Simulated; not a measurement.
# SrDy3Ru: one candidate of a structure search, part 2 of 2

Aim: relax a trial structure of SrDy3Ru and see where it ends.

DFT PBE, scalar-relativistic, plane waves, PAW; 4f electrons in the core of a trivalent norm-conserving potential. Earlier steps stand in the parts before.

**4. Spin check on a coarse mesh**

Contents of input.yaml:

```yaml
crystal:
  lattice:
    - [6.1143337068, 0.0, 0.0]
    - [-3.0571668534, 5.2951683173, 0.0]
    - [0.0, 0.0, 5.8123159461]
  atoms:
    - { symbol: Sr, position: [0.0, 0.0, 0.5] }
    - { symbol: Dy, position: [0.5, 0.0, 0.0] }
    - { symbol: Dy, position: [0.0, 0.5, 0.0] }
    - { symbol: Dy, position: [0.5, 0.5, 0.0] }
    - { symbol: Ru, position: [0.0, 0.0, 0.0], spin: 1.0 }
basis:
  ecutwfc: 630
kpoints:
  mp_grid: { grid: [3, 3, 4] }
hamiltonian:
  xc: pbe
  pseudopotentials:
    kind: paw
    paw: { Dy: "pseudopotentials/pbe/nc/lanthanide_3plus/Dy.nc.paw" }
scf:
  occupations: { method: gaussian, width: 0.1 }
  lower_state_search: "off"
output:
  forces: true
  stress: true
  eigenvalues: true
  populations: true
magnetization:
  spin_polarized: true
```

Run with:

```bash
> dft run input.yaml --threads 1 --pin off --max-ram 2560MiB --backend cpu --events-out ev --progress --plain --runs-dir out
```

Log (excerpt; [...] marks lines left out):

```text
[...]
SCF converged after 18 iterations
Magnetization: 0.0000 μB (29.5000 up, 29.5000 down)
Absolute magnetization: 0.0000 μB (∫|ρ↑−ρ↓|, with the PAW one-centre terms)
Spin contamination: 0.0000 ħ² per cell (⟨S²⟩ above its minimum at these occupations)
Per-site moments (μB) at R_I (Å): [(5.912606695748496e-7, 1.198790163883125), (1.9512050772055767e-6, 1.2610813270269912), (1.9512050771854127e-6, 1.2610813270269912), (1.9512050772887583e-6, 1.2610813270269912), (2.7156327010173094e-6, 1.198790163883125)]
Free energy (F): -12963.736202 eV
[...]
E sigma→0 (E₀):  -12963.716250 eV
Entropy (-TS):   -0.039904 eV (-7.981 meV/atom)
Fermi energy:    7.462399 eV
[...]
--- Forces (eV/Å), atoms counted from 1 ---
  atom   1  Sr     0.00000000     0.00000000     0.00000000
  atom   2  Dy     0.00000000    -0.00000000     0.00000000
  atom   3  Dy    -0.00000000    -0.00000000     0.00000000
  atom   4  Dy    -0.00000000     0.00000000     0.00000000
  atom   5  Ru     0.00000000     0.00000000     0.00000000
[...]
--- Stress (GPa, compression-positive) ---
       -0.440101       0.000000       0.000000
        0.000000      -0.440101       0.000000
        0.000000       0.000000       0.374181
  P = ⅓ Tr σ = -0.1687 GPa (-1.687 kbar)
--- Band table (eV; the first three rows and the last of 18) ---
[...]
--- Löwdin populations: 5 sites ---
  site symbol       q [e]    m [muB]
     0     Sr      8.7939     0.0000
     1     Dy     11.0230     0.0000
     2     Dy     11.0230     0.0000
     3     Dy     11.0230     0.0000
     4     Ru     16.6985     0.0000
  spilling = 0.007436 (of n_electrons = 59.000000)
```

It took 30 s on 1 thread of Arm Neoverse V2, shared host; peak memory 0.66 GiB.

Per atom:

```csv
atom,Löwdin electrons
Sr1,8.79
Dy2,11.02
Dy3,11.02
Dy4,11.02
Ru5,16.70
```

The Löwdin counts miss 0.44 of the 59 electrons, which the atomic orbitals do not span, so they are no charges.

The same cell is solved with trial moments on Ru. The largest site moment that stays is 0.00 μB and the cell's total 0.00 μB. The workflow keeps spin only above 0.25 μB on a site, so the next run goes without spin.

**5. Final relaxation**

The end of the coarse run is made exact in the group found at a tolerance of 0.06 Å and reduced to its primitive cell.

input.yaml: that of step 4 with these lines changed.

```diff
@@ -10,3 +10,3 @@
     - { symbol: Dy, position: [0.5, 0.5, 0.0] }
-    - { symbol: Ru, position: [0.0, 0.0, 0.0], spin: 1.0 }
+    - { symbol: Ru, position: [0.0, 0.0, 0.0] }
 basis:
@@ -14,3 +14,3 @@
 kpoints:
-  mp_grid: { grid: [3, 3, 4] }
+  mp_grid: { grid: [6, 6, 8] }
 hamiltonian:
@@ -22,3 +22,2 @@
   occupations: { method: gaussian, width: 0.1 }
-  lower_state_search: "off"
 output:
@@ -27,4 +26,6 @@
   eigenvalues: true
-  populations: true
-magnetization:
-  spin_polarized: true
+relax:
+  adjacent_minimum: "off"
+  f_tol: 0.01
+  max_steps: 80
+  cell: { stress_tol: 0.05 }
```

Run with:

```bash
> dft run input.yaml --threads 1 --pin off --max-ram 2560MiB --backend cpu --events-out ev --progress --plain --runs-dir out
```

Log (excerpt; [...] marks lines left out):

```text
Warning: RAYON_NUM_THREADS=1 ignored (pool sized by the plan → 1); use --threads N
Dy: read from a norm-conserving record beside PAW files; such a site has no one-centre terms, and under a hybrid no exact exchange with its core (scaled_semilocal), whatever hamiltonian.pseudopotentials.frozen_core_exchange says
[...]
[... 5 set-up lines as earlier in the session ...]
[...]
Crystal: 5 atoms, lattice volume = 188.182 Å³
Basis set: ecut = 630 eV, 6779 PW (Γ), exchange–correlation on 108×108×96 points (8 copies of the dense FFT grid, shifted against one another)
[...]
       -0.018519       0.000000       0.000000
        0.000000      -0.018519       0.000000
        0.000000      -0.000000       0.015190
  P = ⅓ Tr σ = -0.0073 GPa (-0.073 kbar)
--- Band table (eV; the first three rows and the last of 35) ---
[...]
--- Relaxed structure (3 steps of the walk, 3 accepted, 1 SCFs on fresh bases) ---
  F+E_penalty+E_count = -12963.63572167 eV   max|allowed force component| = 3.688e-30 eV/Å   (the final SCF, on the basis selected at the relaxed cell)
  cell:  # Å, volume = 188.9226 Å³
    - [6.115545707807444, 0.0, 2.3974176929614427e-34]
    - [-3.057772853903722, 5.296217940966133, 7.996000209689794e-34]
    - [2.2789971490712895e-34, 1.0092701660172853e-33, 5.832876515437896]
  atoms:
    - { symbol: Sr, position: [-5.675947035780587e-36, 9.850603330219235e-37, 0.49999999999999994] }
    - { symbol: Dy, position: [0.5, 2.5005377684402586e-36, 0.0] }
    - { symbol: Dy, position: [-9.085159076663023e-69, 0.5, -1.0691058840368783e-50] }
    - { symbol: Dy, position: [0.5, 0.5, 0.0] }
    - { symbol: Ru, position: [-7.367258352569549e-36, 2.273216153127508e-37, 0.0] }
```

It took 95 s on 1 thread of Arm Neoverse V2, shared host; peak memory 0.67 GiB.

The steps of the relaxation:

```
step  energy from step 1 (eV/cell)  largest force component (eV/Å)  pressure (GPa)  volume (Å³)
   1                        0.0000                          0.0000            0.09       188.18
   2                       -0.0001                          0.0000            0.00       188.80
   3                       -0.0002                          0.0000           -0.01       188.92
   4                       -0.0004                          0.0000           -0.01       188.92
```

Step 1 is the start. Step 4 repeats the geometry before it on a plane-wave basis chosen anew for that cell, so its energy need not be comparable with the rows above.

|  | before | after | change |
| --- | --- | --- | --- |
| a (Å) | 6.114 | 6.116 | 0.0 % |
| b (Å) | 6.114 | 6.116 | 0.0 % |
| c (Å) | 5.812 | 5.833 | +0.4 % |
| volume (Å³/atom) | 37.64 | 37.78 | +0.4 % |
| shortest distance (Å) | 2.906 | 2.916 | +0.4 % |
| space group (0.01 Å) | P6/mmm | P6/mmm | same |

The run keeps the 24 symmetry operations of the start, so it could not have lowered the symmetry.

**6. Changed: accuracy low, ecutwfc left out**

Contents of input.yaml:

```yaml
crystal:
  lattice:
    - [6.1155457078, 0.0, 0.0]
    - [-3.0577728539, 5.296217941, 0.0]
    - [0.0, 0.0, 5.8328765154]
  atoms:
    - { symbol: Sr, position: [0.0, 0.0, 0.5] }
    - { symbol: Dy, position: [0.5, 0.0, 0.0] }
    - { symbol: Dy, position: [0.0, 0.5, 0.0] }
    - { symbol: Dy, position: [0.5, 0.5, 0.0] }
    - { symbol: Ru, position: [0.0, 0.0, 0.0] }
kpoints:
  mp_grid: { grid: [6, 6, 8] }
hamiltonian:
  xc: pbe
  pseudopotentials:
    kind: paw
    paw: { Dy: "pseudopotentials/pbe/nc/lanthanide_3plus/Dy.nc.paw" }
scf:
  occupations: { method: gaussian, width: 0.1 }
output:
  forces: true
  eigenvalues: true
  stress: true
accuracy: low
```

Run with:

```bash
> dft run input.yaml --threads 1 --pin off --max-ram 2560MiB --backend cpu --events-out ev --progress --plain --runs-dir out
```

Log (excerpt; [...] marks lines left out):

```text
Warning: RAYON_NUM_THREADS=1 ignored (pool sized by the plan → 1); use --threads N
Dy: read from a norm-conserving record beside PAW files; such a site has no one-centre terms, and under a hybrid no exact exchange with its core (scaled_semilocal), whatever hamiltonian.pseudopotentials.frozen_core_exchange says
[...]
[... 5 set-up lines as earlier in the session ...]
[...]
Crystal: 5 atoms, lattice volume = 188.923 Å³
Basis set: ecut = 625.861884 eV, 6755 PW (Γ), exchange–correlation on 100×100×96 points (8 copies of the dense FFT grid, shifted against one another)
[...]
SCF iter  12: F=-12963.635069 eV  HF=-12963.635069 eV  |F-HF|=1.33e-8  |Δ(HF+E_count)|=   6.05e-8  Δρ=3.57e-6  dr2=4.35e-8  ethr=1.69e-10  ⟨swp⟩=19.2  Hψ=9038  notcnv=0
[...]
SCF converged after 12 iterations
Free energy (F): -12963.635069 eV
[...]
E sigma→0 (E₀):  -12963.615400 eV
Entropy (-TS):   -0.039338 eV (-7.868 meV/atom)
Fermi energy:    7.457878 eV
[...]
--- Forces (eV/Å), atoms counted from 1 ---
  atom   1  Sr    -0.00000000     0.00000000     0.00000000
  atom   2  Dy     0.00000000     0.00000000    -0.00000000
  atom   3  Dy     0.00000000     0.00000000     0.00000000
  atom   4  Dy     0.00000000     0.00000000    -0.00000000
  atom   5  Ru     0.00000000     0.00000000     0.00000000
[...]
--- Stress (GPa, compression-positive) ---
       -0.018644       0.000000       0.000000
        0.000000      -0.018644       0.000000
        0.000000       0.000000       0.015181
  P = ⅓ Tr σ = -0.0074 GPa (-0.074 kbar)
--- Band table (eV; the first three rows and the last of 35) ---
[...]
```

It took 27 s on 1 thread of Arm Neoverse V2, shared host; peak memory 0.62 GiB.

```csv
run,ending,energy change,pressure (GPa),gap (eV),force (eV/Å),cycles,time
step 5,converged,0,0.0,0.00,0.00,-,95 s
variant,converged,+0.1 meV/atom,0.0,0.00,0.00,12,27 s
```

Changing the accuracy level and cutoff leaves the energy as it was (+0.1 meV/atom).

**7. Results**

This closing draws on all 2 parts. Changes of volume or cell count from the first structure of part 1.

```
                              quantity                                                                       value
symmetry at the end (tolerance 0.05 Å)                                                space group P6/mmm (No. 191)
                     conventional cell  a = 6.116 Å, b = 6.116 Å, c = 5.833 Å, α = 90.00°, β = 90.00°, γ = 120.00°
                                volume                                                               37.78 Å³/atom
              energy over the elements                                                               +0.55 eV/atom
                       gap on the mesh                                                                none (metal)
```

**Reading.** The space group P6/mmm (No. 191) is kept, and the volume per atom grows by 31.3 % from the first guess. The formation energy is positive, so the separate elements lie lower. No finished test with a distortion of lower symmetry is shown, so the end may be a saddle point. Spin-orbit coupling is left out for Dy. The lanthanide's 4f electrons sit in the core of its potential, so it is trivalent by construction and shows no f bands or moments. Other magnetic orders were not searched.
